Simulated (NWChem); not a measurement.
```json
[
 {"": "A", "SMILES": "FC(F)(Br)F", "formula": "CBrF3", "geometry optimised at": "PBE0/def2-SVP"},
 {"": "B", "SMILES": "B", "formula": "BH3", "geometry optimised at": "PBE0/def2-SVP"},
 {"": "C", "SMILES": "ICI", "formula": "CH2I2", "geometry optimised at": "PBE0/def2-SVP"},
 {"": "D", "SMILES": "C[SiH2]C", "formula": "C2H8Si", "geometry optimised at": "PBE0/def2-SVP"}
]
```

Task: Rank by dipole moment, lowest first, as NWChem gives it at LDA (Slater exchange, VWN5)/def2-TZVPD; def2 core potentials past Kr.

Result: B (0.00 D), A (0.28 D), D (0.81 D), C (1.12 D)
